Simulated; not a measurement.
# CdTeSe3: what a guessed cell relaxes into, part 2 of 3

Aim: relax a trial structure of CdTeSe3 and see where it ends.

DFT PBE, scalar-relativistic, plane waves, PAW. The steps go on from the part before.

## Step 3: A loose first relaxation

input.yaml reads:

```yaml
crystal:
  lattice:
    - [4.42931158, 0.0, 0.0]
    - [-2.21465579, 3.83589635, 0.0]
    - [0.0, 0.0, 8.47674079]
  atoms:
    - { symbol: Cd, position: [0.0, 0.0, 0.5] }
    - { symbol: Te, position: [0.0, 0.0, 0.0] }
    - { symbol: Se, position: [0.5, 0.0, 0.5] }
    - { symbol: Se, position: [0.0, 0.5, 0.5] }
    - { symbol: Se, position: [0.5, 0.5, 0.5] }
basis:
  ecutwfc: 420
kpoints:
  mp_grid: { grid: [6, 6, 2] }
hamiltonian:
  xc: pbe
scf:
  occupations: { method: gaussian, width: 0.1 }
  lower_state_search: "off"
output:
  forces: true
  stress: true
  eigenvalues: true
relax:
  adjacent_minimum: "off"
  f_tol: 0.04
  max_steps: 70
  cell: { stress_tol: 0.4 }
```

Started as:

```
dft run input.yaml --threads 1 --pin off --max-ram 2560MiB --backend cpu --events-out ev --progress --plain --runs-dir out
```

What it wrote:

```text
Warning: RAYON_NUM_THREADS=1 ignored (pool sized by the plan → 1); use --threads N
Engine: dft, x86_64-unknown-linux-gnu
Pseudopotentials: kind: paw
Pseudopotential: Cd, paw, valence charge 20, recommended cutoff 420 eV (normal), Cd.paw
Pseudopotential: Te, paw, valence charge 16, recommended cutoff 420 eV (normal), Te.paw
Pseudopotential: Se, paw, valence charge 16, recommended cutoff 420 eV (normal), Se.paw
Functional definition: PBE
  parameter kappa = 0.804
  parameter beta = 0.06672455060314922
  exchange = pbe_x(kappa = kappa, mu = beta*pi^2/3)
  correlation = pbe_c(beta = beta)
Crystal: 5 atoms, lattice volume = 144.023 Å³
Basis set: ecut = 420 eV, 2807 PW (Γ), exchange–correlation on 60×60×120 points (8 copies of the dense FFT grid, shifted against one another)
Bands: 51, of which v1, the nominal top of the filled ones, is band 42 counted from 1 (41 counted from 0)
Symmetry: 24 space group operations
Space group: P6/mmm (ITA 191), of the structure as read, at distance tolerance 5.2e-5 Å
k-points: 14 of 72
Non-local potential: Cd, projectors of the file, l = 0: 3, l = 1: 2, l = 2: 2, l = 3: 1
Non-local potential: Te, projectors of the file, l = 0: 2, l = 1: 2, l = 2: 2, l = 3: 2
Non-local potential: Se, projectors of the file, l = 0: 2, l = 1: 2, l = 2: 3, l = 3: 1
PAW form: soft (Blöchl's): semilocal exchange-correlation on the pseudo side does not see the compensation charge
PAW one-centre angular grid: Cd, 590 points (default); XC on 64 Gauss nodes
PAW one-centre angular grid: Te, 590 points (default); XC on 64 Gauss nodes
PAW one-centre angular grid: Se, 590 points (default); XC on 64 Gauss nodes
Initial density: superposition of atomic densities (neutral atoms: chi_scale 0, normalization atom), corrected by the library's trained network
Initial wavefunctions: pseudopotential atomic-orbital guess
Functional: x = pbe(κ = 0.804, μ = 0.2195149727645171), c = pbe(β = 0.06672455060314922)
SCF iter   1: F=—  HF=-31622.223973 eV  |F-HF|=—  |Δ(HF+E_count)|=         —  Δρ=8.25e-3  dr2=3.20e-1  ethr=1.77e-3  ⟨swp⟩=8.1  Hψ=2967  notcnv=0  defer=7
preconditioner: auto → LDOS  [insulator: Δε(μ)=0.187 eV  Ē_g=13.199 eV  σ=0.100 eV  W_gap=0.60  n_scr=36 (ndim 8)  ℏωp=18.6 eV  f_vac=0.309  D(μ)=1.99/eV (n_scr^D=4)  ε∞_Penn≈3.0  β→1.0]
SCF iter   2: F=—  HF=-31622.831324 eV  |F-HF|=—  |Δ(HF+E_count)|=   6.07e-1  Δρ=2.71e-2  dr2=9.81e0  ethr=3.81e-4  ⟨swp⟩=3.1  Hψ=1270  notcnv=0  defer=42  recentre
SCF iter   3: F=—  HF=-31622.181722 eV  |F-HF|=—  |Δ(HF+E_count)|=   6.50e-1  Δρ=5.25e-3  dr2=1.69e-1  ethr=3.81e-4  ⟨swp⟩=3.1  Hψ=1214  notcnv=0  defer=28
SCF iter   4: F=—  HF=-31622.160764 eV  |F-HF|=—  |Δ(HF+E_count)|=   2.10e-2  Δρ=1.93e-3  dr2=4.09e-2  ethr=2.02e-4  ⟨swp⟩=2.0  Hψ=1013  notcnv=0  defer=43
SCF iter   5: F=—  HF=-31622.158402 eV  |F-HF|=—  |Δ(HF+E_count)|=   2.36e-3  Δρ=6.80e-4  dr2=5.95e-3  ethr=4.87e-5  ⟨swp⟩=1.0  Hψ=671  notcnv=0  defer=43
SCF iter   6: F=—  HF=-31622.158004 eV  |F-HF|=—  |Δ(HF+E_count)|=   3.98e-4  Δρ=1.78e-4  dr2=4.33e-5  ethr=7.09e-6  ⟨swp⟩=1.0  Hψ=671  notcnv=0  defer=43
SCF iter   7: F=—  HF=-31622.158026 eV  |F-HF|=—  |Δ(HF+E_count)|=   2.14e-5  Δρ=1.04e-4  dr2=5.82e-5  ethr=5.15e-8  ⟨swp⟩=2.1  Hψ=1259  notcnv=0  defer=43
SCF iter   8: F=—  HF=-31622.158021 eV  |F-HF|=—  |Δ(HF+E_count)|=   5.03e-6  Δρ=1.94e-5  dr2=3.33e-6  ethr=5.15e-8  ⟨swp⟩=2.0  Hψ=775  notcnv=0  defer=43
SCF iter   9: F=—  HF=-31622.158021 eV  |F-HF|=—  |Δ(HF+E_count)|=   6.16e-8  Δρ=6.99e-6  dr2=6.35e-7  ethr=3.96e-9  ⟨swp⟩=2.0  Hψ=707  notcnv=0  defer=43
SCF iter  10: F=-31622.158021 eV  HF=-31622.158021 eV  |F-HF|=4.22e-8  |Δ(HF+E_count)|=   3.22e-8  Δρ=1.89e-6  dr2=4.65e-8  ethr=1.19e-10  ⟨swp⟩=11.1  Hψ=3256  notcnv=0
SCF 1 converged in 10 iterations: F = -31622.158021 eV  dr2 = 4.65e-8
relax step   1: F+E_penalty+E_count = -31622.15802064 eV  Δ(F+E_penalty+E_count) = +0.000e0 eV  max|allowed force component| = 1.895e-30 eV/Å  Δτ_max = 0.0000 Å  P = +61.593 GPa  Ω = 144.023 Å³  (10 SCF iters, dr2 threshold 1.00e-7 eV, accepted)
Crystal: 5 atoms, lattice volume = 158.048 Å³
Basis set: ecut = 420 eV, 3083 PW (Γ), exchange–correlation on 60×60×120 points (8 copies of the dense FFT grid, shifted against one another)
Initial density: handed on by an earlier stage of this run
Initial wavefunctions: those handed on with the density
iter 1 solved again at ethr=3.59e-4 eV; its pass at ethr=3.10e-3 eV (dr2=3.01e-1 eV) is discarded
SCF iter   1: F=—  HF=-31628.820593 eV  |F-HF|=—  |Δ(HF+E_count)|=         —  Δρ=5.51e-3  dr2=3.02e-1  ethr=3.59e-4  ⟨swp⟩=1.5  Hψ=3729  notcnv=0
preconditioner: auto → LDOS  [metal: Δε(μ)=0.081 eV  Ē_g=12.484 eV  σ=0.100 eV  W_gap=0.42  n_scr=36 (ndim 8)  ℏωp=17.7 eV  f_vac=0.323  D(μ)=5.05/eV (n_scr^D=36)  β→1.0]
SCF iter   2: F=—  HF=-31628.797222 eV  |F-HF|=—  |Δ(HF+E_count)|=   2.34e-2  Δρ=3.97e-3  dr2=1.08e-1  ethr=3.59e-4  ⟨swp⟩=2.5  Hψ=1391  notcnv=0  defer=8
SCF iter   3: F=—  HF=-31628.780443 eV  |F-HF|=—  |Δ(HF+E_count)|=   1.68e-2  Δρ=1.37e-3  dr2=4.43e-3  ethr=1.29e-4  ⟨swp⟩=2.0  Hψ=1364  notcnv=0  defer=23
SCF iter   4: F=—  HF=-31628.779699 eV  |F-HF|=—  |Δ(HF+E_count)|=   7.44e-4  Δρ=3.57e-4  dr2=1.69e-4  ethr=5.27e-6  ⟨swp⟩=2.0  Hψ=1216  notcnv=0  defer=23
SCF iter   5: F=—  HF=-31628.779715 eV  |F-HF|=—  |Δ(HF+E_count)|=   1.55e-5  Δρ=6.96e-5  dr2=8.17e-6  ethr=2.01e-7  ⟨swp⟩=2.0  Hψ=1252  notcnv=0  defer=23
SCF iter   6: F=—  HF=-31628.779727 eV  |F-HF|=—  |Δ(HF+E_count)|=   1.20e-5  Δρ=1.79e-5  dr2=7.79e-7  ethr=9.73e-9  ⟨swp⟩=2.0  Hψ=1239  notcnv=0  defer=23
SCF iter   7: F=-31628.779727 eV  HF=-31628.779727 eV  |F-HF|=1.46e-7  |Δ(HF+E_count)|=   4.58e-7  Δρ=8.72e-6  dr2=4.39e-7  ethr=5.95e-10  ⟨swp⟩=11.3  Hψ=3215  notcnv=0
the search or the solves at the SCF's close seem to have found levels that the self-consistency loop had missed (the run counts 1). By its estimate they hold under 1e-12 electrons; where the run keeps them, the occupations were computed again with them
SCF 2 converged in 7 iterations: F = -31628.779727 eV  dr2 = 4.39e-7
relax step   2: F+E_penalty+E_count = -31628.77972697 eV  Δ(F+E_penalty+E_count) = -6.622e0 eV  max|allowed force component| = 1.210e-30 eV/Å  Δτ_max = 0.0000 Å  P = +37.308 GPa  Ω = 158.048 Å³  energy of the carried Pulay correction = -3.863e-3 eV  (7 SCF iters, dr2 threshold 5.00e-7 eV, accepted)
Crystal: 5 atoms, lattice volume = 172.484 Å³
Basis set: ecut = 420 eV, 3407 PW (Γ), exchange–correlation on 60×60×120 points (8 copies of the dense FFT grid, shifted against one another)
iter 1 solved again at ethr=1.36e-3 eV; its pass at ethr=3.10e-3 eV (dr2=1.15e0 eV) is discarded
SCF iter   1: F=—  HF=-31632.997233 eV  |F-HF|=—  |Δ(HF+E_count)|=         —  Δρ=8.19e-3  dr2=1.15e0  ethr=1.36e-3  ⟨swp⟩=1.6  Hψ=3797  notcnv=0
preconditioner: auto → LDOS  [metal: Δε(μ)=0.061 eV  Ē_g=11.751 eV  σ=0.100 eV  W_gap=0.32  n_scr=36 (ndim 8)  ℏωp=17.0 eV  f_vac=0.337  D(μ)=8.77/eV (n_scr^D=86)  β→1.0]
SCF iter   2: F=—  HF=-31632.951010 eV  |F-HF|=—  |Δ(HF+E_count)|=   4.62e-2  Δρ=2.40e-3  dr2=1.04e-2  ethr=1.36e-3  ⟨swp⟩=2.0  Hψ=811  notcnv=0  defer=2
SCF iter   3: F=—  HF=-31632.936887 eV  |F-HF|=—  |Δ(HF+E_count)|=   1.41e-2  Δρ=9.98e-4  dr2=4.40e-3  ethr=1.24e-5  ⟨swp⟩=2.6  Hψ=1502  notcnv=0  defer=13
SCF iter   4: F=—  HF=-31632.933725 eV  |F-HF|=—  |Δ(HF+E_count)|=   3.16e-3  Δρ=4.00e-4  dr2=7.77e-4  ethr=5.24e-6  ⟨swp⟩=2.0  Hψ=1208  notcnv=0  defer=13
SCF iter   5: F=—  HF=-31632.933834 eV  |F-HF|=—  |Δ(HF+E_count)|=   1.08e-4  Δρ=1.48e-4  dr2=5.81e-5  ethr=9.25e-7  ⟨swp⟩=2.0  Hψ=1214  notcnv=0  defer=13
SCF iter   6: F=—  HF=-31632.933788 eV  |F-HF|=—  |Δ(HF+E_count)|=   4.60e-5  Δρ=8.15e-5  dr2=2.34e-5  ethr=6.92e-8  ⟨swp⟩=2.0  Hψ=1214  notcnv=0  defer=13
SCF iter   7: F=—  HF=-31632.933788 eV  |F-HF|=—  |Δ(HF+E_count)|=   7.09e-8  Δρ=2.22e-5  dr2=2.22e-6  ethr=2.79e-8  ⟨swp⟩=2.0  Hψ=822  notcnv=0  defer=13
SCF iter   8: F=-31632.933788 eV  HF=-31632.933788 eV  |F-HF|=1.10e-7  |Δ(HF+E_count)|=   2.03e-7  Δρ=9.87e-6  dr2=1.82e-7  ethr=5.95e-10  ⟨swp⟩=9.9  Hψ=3700  notcnv=0
SCF 3 converged in 8 iterations: F = -31632.933788 eV  dr2 = 1.82e-7
relax step   3: F+E_penalty+E_count = -31632.93378803 eV  Δ(F+E_penalty+E_count) = -4.154e0 eV  max|allowed force component| = 1.056e-28 eV/Å  Δτ_max = 0.0000 Å  P = +21.763 GPa  Ω = 172.484 Å³  energy of the carried Pulay correction = -7.535e-3 eV  (8 SCF iters, dr2 threshold 5.00e-7 eV, accepted)
[... from here on, the SCF cycles and remarks between the steps are left out ...]
relax step   4: F+E_penalty+E_count = -31635.42728227 eV  Δ(F+E_penalty+E_count) = -2.493e0 eV  max|allowed force component| = 1.523e-27 eV/Å  Δτ_max = 0.0000 Å  P = +11.640 GPa  Ω = 186.939 Å³  energy of the carried Pulay correction = -1.097e-2 eV  (9 SCF iters, dr2 threshold 5.00e-7 eV, accepted)
relax step   5: F+E_penalty+E_count = -31636.77327546 eV  Δ(F+E_penalty+E_count) = -1.346e0 eV  max|allowed force component| = 8.835e-30 eV/Å  Δτ_max = 0.0000 Å  P = +4.540 GPa  Ω = 199.779 Å³  energy of the carried Pulay correction = -1.397e-2 eV  (9 SCF iters, dr2 threshold 5.00e-7 eV, accepted)
relax step   6: F+E_penalty+E_count = -31637.34069923 eV  Δ(F+E_penalty+E_count) = -5.674e-1 eV  max|allowed force component| = 1.424e-28 eV/Å  Δτ_max = 0.0000 Å  P = -0.306 GPa  Ω = 204.396 Å³  energy of the carried Pulay correction = -1.552e-2 eV  (7 SCF iters, dr2 threshold 5.00e-7 eV, accepted)
relax step   7: F+E_penalty+E_count = -31637.57469700 eV  Δ(F+E_penalty+E_count) = -2.340e-1 eV  max|allowed force component| = 5.890e-30 eV/Å  Δτ_max = 0.0000 Å  P = -1.796 GPa  Ω = 198.162 Å³  energy of the carried Pulay correction = -1.485e-2 eV  (7 SCF iters, dr2 threshold 5.00e-7 eV, accepted)
relax step   8: F+E_penalty+E_count = -31637.84462288 eV  Δ(F+E_penalty+E_count) = -2.699e-1 eV  max|allowed force component| = 1.196e-28 eV/Å  Δτ_max = 0.0000 Å  P = -1.852 GPa  Ω = 187.713 Å³  energy of the carried Pulay correction = -1.320e-2 eV  (8 SCF iters, dr2 threshold 5.00e-7 eV, accepted)
relax step   9: F+E_penalty+E_count = -31638.13757994 eV  Δ(F+E_penalty+E_count) = -2.930e-1 eV  max|allowed force component| = 3.418e-29 eV/Å  Δτ_max = 0.0000 Å  P = -1.817 GPa  Ω = 177.413 Å³  energy of the carried Pulay correction = -1.144e-2 eV  (7 SCF iters, dr2 threshold 5.00e-7 eV, accepted)
relax step  10: F+E_penalty+E_count = -31638.43344214 eV  Δ(F+E_penalty+E_count) = -2.959e-1 eV  max|allowed force component| = 2.261e-30 eV/Å  Δτ_max = 0.0000 Å  P = -1.479 GPa  Ω = 166.979 Å³  energy of the carried Pulay correction = -9.501e-3 eV  (8 SCF iters, dr2 threshold 5.00e-7 eV, accepted)
relax step  11: F+E_penalty+E_count = -31638.64989096 eV  Δ(F+E_penalty+E_count) = -2.164e-1 eV  max|allowed force component| = 1.207e-28 eV/Å  Δτ_max = 0.0000 Å  P = -0.519 GPa  Ω = 156.344 Å³  energy of the carried Pulay correction = -7.332e-3 eV  (7 SCF iters, dr2 threshold 5.00e-7 eV, accepted)
relax step  12: F+E_penalty+E_count = -31638.67864027 eV  Δ(F+E_penalty+E_count) = -2.875e-2 eV  max|allowed force component| = 2.209e-29 eV/Å  Δτ_max = 0.0000 Å  P = -0.001 GPa  Ω = 152.200 Å³  energy of the carried Pulay correction = -6.450e-3 eV  (6 SCF iters, dr2 threshold 5.00e-7 eV, accepted)
relax step  13: F+E_penalty+E_count = -31639.08668224 eV  Δ(F+E_penalty+E_count) = -4.080e-1 eV  max|allowed force component| = 6.942e-30 eV/Å  Δτ_max = 0.0000 Å  P = +3.775 GPa  Ω = 152.200 Å³  stress off target by 5.61e0 GPa  SCF on the basis re-selected at this cell (its energy is not comparable with the rows above)  (8 SCF iters)
relax step  14: F+E_penalty+E_count = -31639.27996395 eV  Δ(F+E_penalty+E_count) = -1.933e-1 eV  max|allowed force component| = 7.258e-30 eV/Å  Δτ_max = 0.0000 Å  P = -0.026 GPa  Ω = 163.805 Å³  energy of the carried Pulay correction = -1.484e-3 eV  (7 SCF iters, dr2 threshold 5.00e-7 eV, accepted)
iter 1 solved again at ethr=1.71e-7 eV; its pass at ethr=3.10e-3 eV (dr2=1.43e-4 eV) is discarded
SCF iter   1: F=—  HF=-31639.258621 eV  |F-HF|=—  |Δ(HF+E_count)|=         —  Δρ=7.97e-4  dr2=3.25e-5  ethr=1.71e-7  ⟨swp⟩=3.5  Hψ=4408  notcnv=0
preconditioner: auto → LDOS  [metal: Δε(μ)=0.014 eV  Ē_g=10.413 eV  σ=0.100 eV  W_gap=0.08  n_scr=40 (ndim 8)  ℏωp=17.4 eV  f_vac=0.211  D(μ)=8.40/eV (n_scr^D=70)  β→1.0]
SCF iter   2: F=—  HF=-31639.281060 eV  |F-HF|=—  |Δ(HF+E_count)|=   2.24e-2  Δρ=5.85e-5  dr2=7.55e-6  ethr=3.87e-8  ⟨swp⟩=3.0  Hψ=1144  notcnv=0
SCF iter   3: F=—  HF=-31639.281074 eV  |F-HF|=—  |Δ(HF+E_count)|=   1.31e-5  Δρ=2.55e-5  dr2=1.06e-6  ethr=8.99e-9  ⟨swp⟩=2.1  Hψ=1242  notcnv=0
SCF iter   4: F=—  HF=-31639.281086 eV  |F-HF|=—  |Δ(HF+E_count)|=   1.24e-5  Δρ=1.11e-5  dr2=2.40e-7  ethr=1.26e-9  ⟨swp⟩=2.1  Hψ=1304  notcnv=0
SCF iter   5: F=—  HF=-31639.281087 eV  |F-HF|=—  |Δ(HF+E_count)|=   8.89e-7  Δρ=4.01e-6  dr2=5.67e-8  ethr=2.85e-10  ⟨swp⟩=2.0  Hψ=1293  notcnv=0
SCF iter   6: F=—  HF=-31639.281087 eV  |F-HF|=—  |Δ(HF+E_count)|=   6.78e-9  Δρ=8.11e-7  dr2=3.53e-9  ethr=6.75e-11  ⟨swp⟩=2.0  Hψ=813  notcnv=0
SCF iter   7: F=-31639.281087 eV  HF=-31639.281087 eV  |F-HF|=1.82e-11  |Δ(HF+E_count)|=   2.12e-9  Δρ=2.02e-7  dr2=1.70e-10  ethr=3.81e-12  ⟨swp⟩=5.4  Hψ=2364  notcnv=0
SCF 15 converged in 7 iterations: F = -31639.281087 eV  dr2 = 1.70e-10
relax step  15: F+E_penalty+E_count = -31639.28108689 eV  Δ(F+E_penalty+E_count) = -1.123e-3 eV  max|allowed force component| = 4.944e-30 eV/Å  Δτ_max = 0.0000 Å  P = -0.034 GPa  Ω = 163.805 Å³  stress off target by 2.16e-1 GPa  SCF on the basis re-selected at this cell (its energy is not comparable with the rows above)  (7 SCF iters)
basis re-selected at this cell: Δ(F+E_penalty+E_count) = -1.123e-3 eV, ΔP = -0.008 GPa vs the last step (what re-selecting the basis moved, of the pressure what is left beyond the Pulay correction that the steps carried, after the strain that the cell walked since its last selection, with what the two solves' SCF thresholds leave and, on support functions, any second-order correction that the steps lacked; it is no measure of the basis error at this ecutwfc). This SCF's stress stands 2.16e-1 GPa from its target on what of the cell is left free (relax.cell.stress_tol is 4.00e-1 GPa) and its largest allowed force component is 4.94e-30 eV/Å (relax.f_tol is 4.00e-2 eV/Å): within both
SCF converged after 7 iterations
Free energy (F): -31639.281087 eV
Harris-Foulkes:  -31639.281087 eV  (|F-HF|=1.82e-11)
Internal energy: -31639.239097 eV  (E = F + TS)
E sigma→0 (E₀):  -31639.260092 eV
Entropy (-TS):   -0.041990 eV (-8.398 meV/atom)
Fermi energy:    5.672636 eV
--- Per-component energies (eV) ---
  E_band       = -2119.718924
  E_kinetic    = 1032.798813
  E_local      = -15052.307060  (includes V_loc(G=0)·N_el)
  E_nonlocal   = -2060.302215
  E_hartree    = 7420.821218
  E_xc         = -608.772038
  E_vxc        = -613.647456  (∫ρ·V_xc dr)
  E_paw        = -14481.583403  (= ΣΔE_a)
  E_vpaw       = -267.901705  (= ΣTr[D̂ρ^β])
  E_aug_tail   = -0.001883  (compensation charges beyond the density's cutoff)
  E_ewald      = -7889.892530
  E_smearing   = -0.041990  (= −TS)
  E_closure    = -0.000000  (closes the sum)
  Σ components = -31639.281087   (vs F -31639.281087, Δ=0.00e0)
--- Forces (eV/Å), atoms counted from 1 ---
  atom   1  Cd     0.00000000    -0.00000000     0.00000000
  atom   2  Te     0.00000000     0.00000000     0.00000000
  atom   3  Se     0.00000000    -0.00000000     0.00000000
  atom   4  Se     0.00000000     0.00000000     0.00000000
  atom   5  Se     0.00000000     0.00000000     0.00000000
  max |Σ_I F_I| component: 6.05e-30 eV/Å
--- Stress (GPa, compression-positive) ---
        0.057069       0.000000       0.000000
       -0.000000       0.057069       0.000000
        0.000000       0.000000      -0.215904
  P = ⅓ Tr σ = -0.0339 GPa (-0.339 kbar)
--- Band table (eV; the first three rows and the last of 14) ---
  k-point 0: bands = ["-96.6683", "-57.7373", "-57.7373", "-57.7311", "-42.1900", "-42.1852", "-42.1852", "-42.1763", "-42.1763", "-42.1657", "-42.0234", "-42.0182", "-42.0182", "-41.9791", "-41.9791", "-41.9770", "-41.9428", "-41.9362", "-41.9362", "-30.5689", "-30.5511", "-30.5511", "-30.5426", "-30.5426", "-8.4764", "-5.8510", "-5.8510", "-4.8780", "-2.5834", "-2.5834", "-2.3679", "-2.3679", "-2.0508", "0.1173", "1.1108", "1.1108", "2.0555", "4.6775", "5.0532", "5.4123", "5.4123", "5.4395", "5.4395", "7.1250", "8.5739", "8.5739", "10.2368", "12.0092", "12.0092", "12.5169", "12.8794"]
  k-point 1: bands = ["-96.6683", "-57.7373", "-57.7373", "-57.7311", "-42.1900", "-42.1852", "-42.1852", "-42.1763", "-42.1763", "-42.1657", "-42.0234", "-42.0182", "-42.0182", "-41.9791", "-41.9791", "-41.9770", "-41.9428", "-41.9362", "-41.9362", "-30.5677", "-30.5510", "-30.5510", "-30.5426", "-30.5426", "-8.4535", "-5.8471", "-5.8471", "-4.4475", "-2.9170", "-2.6083", "-2.6083", "-2.3676", "-2.3676", "0.1267", "1.2247", "1.2247", "2.2942", "2.9607", "5.1381", "5.1381", "5.2895", "5.2895", "7.1304", "8.5184", "8.5184", "9.2635", "11.1834", "11.6624", "13.1551", "13.9034", "13.9034"]
  k-point 2: bands = ["-96.6683", "-57.7373", "-57.7373", "-57.7310", "-42.1894", "-42.1850", "-42.1841", "-42.1771", "-42.1763", "-42.1667", "-42.0231", "-42.0185", "-42.0182", "-41.9791", "-41.9790", "-41.9771", "-41.9424", "-41.9366", "-41.9363", "-30.5689", "-30.5510", "-30.5510", "-30.5426", "-30.5426", "-8.3572", "-6.0937", "-5.8398", "-4.8803", "-2.5883", "-2.5847", "-2.4877", "-2.4665", "-2.1100", "0.4879", "1.2640", "1.4540", "2.1889", "4.5529", "5.0110", "5.2442", "5.3810", "5.4251", "5.7755", "6.7197", "7.7021", "8.4123", "10.5824", "12.2401", "12.3346", "12.5741", "12.9234"]
  k-point 13: bands = ["-96.6683", "-57.7373", "-57.7373", "-57.7311", "-42.1845", "-42.1845", "-42.1829", "-42.1784", "-42.1740", "-42.1740", "-42.0208", "-42.0208", "-42.0181", "-41.9792", "-41.9781", "-41.9781", "-41.9396", "-41.9396", "-41.9364", "-30.5677", "-30.5510", "-30.5510", "-30.5426", "-30.5426", "-7.3465", "-7.3465", "-5.9548", "-4.4067", "-2.9468", "-2.7373", "-2.7373", "-2.6246", "-2.6246", "0.3110", "2.6437", "2.6437", "3.3809", "3.3809", "5.2377", "5.2875", "5.2875", "5.6180", "5.8973", "5.8973", "6.6855", "10.9558", "10.9686", "10.9686", "11.4287", "12.6567", "12.6567"]
--- Relaxed structure (13 steps of the walk, 13 accepted, 2 SCFs on fresh bases) ---
  F+E_penalty+E_count = -31639.28108689 eV   max|allowed force component| = 4.944e-30 eV/Å   (the final SCF, on the basis selected at the relaxed cell)
  cell:  # Å, volume = 163.8048 Å³
    - [5.80898564942126, -2.712365016285985e-35, 0.0]
    - [-2.90449282471063, 5.030729142618054, 0.0]
    - [0.0, 0.0, 5.605256045806309]
  atoms:
    - { symbol: Cd, position: [-5.1423961465720365e-36, -8.713684361182839e-36, 0.49999999999999994] }
    - { symbol: Te, position: [1.7609894832444039e-35, 1.3571054692503366e-35, 0.0] }
    - { symbol: Se, position: [0.5, -6.801462528193263e-36, 0.49999999999999994] }
    - { symbol: Se, position: [-2.7755575615628914e-17, 0.49999999999999994, 0.49999999999999994] }
    - { symbol: Se, position: [0.5, 0.49999999999999994, 0.49999999999999994] }
```

Wall time 36 s (1 thread of AMD EPYC 9R45 (Zen 5), shared host); peak memory 0.54 GiB.

Relaxation path:

| step | energy from step 1 (eV/cell) | largest force component (eV/Å) | pressure (GPa) | volume (Å³) |
| --- | --- | --- | --- | --- |
| 1 | 0.0000 | 0.0000 | 61.59 | 144.02 |
| 2 | -6.6217 | 0.0000 | 37.31 | 158.05 |
| 3 | -10.7758 | 0.0000 | 21.76 | 172.48 |
| 4 | -13.2693 | 0.0000 | 11.64 | 186.94 |
| 5 | -14.6153 | 0.0000 | 4.54 | 199.78 |
| 6 | -15.1827 | 0.0000 | -0.31 | 204.40 |
| 7 | -15.4167 | 0.0000 | -1.80 | 198.16 |
| 8 | -15.6866 | 0.0000 | -1.85 | 187.71 |
| 9 | -15.9796 | 0.0000 | -1.82 | 177.41 |
| 10 | -16.2754 | 0.0000 | -1.48 | 166.98 |
| 11 | -16.4919 | 0.0000 | -0.52 | 156.34 |
| 12 | -16.5206 | 0.0000 | 0.00 | 152.20 |
| 13 | -16.9287 | 0.0000 | 3.77 | 152.20 |
| 14 | -17.1219 | 0.0000 | -0.03 | 163.80 |
| 15 | -17.1231 | 0.0000 | -0.03 | 163.80 |

Step 1 is the start. Steps 13, 15 each repeat the geometry before them on a plane-wave basis chosen anew, so the energy can jump there without any move.

|  | before | after | change |
| --- | --- | --- | --- |
| a (Å) | 4.429 | 5.809 | +31.1 % |
| b (Å) | 4.429 | 5.809 | +31.1 % |
| c (Å) | 8.477 | 5.605 | -33.9 % |
| volume (Å³/atom) | 28.80 | 32.76 | +13.7 % |
| shortest distance (Å) | 2.215 | 2.803 | +26.5 % |
| space group (0.01 Å) | P6/mmm | P6/mmm | same |

The run keeps the 24 symmetry operations of the start, so it could not have lowered the symmetry.

[end of part 2 of 3]
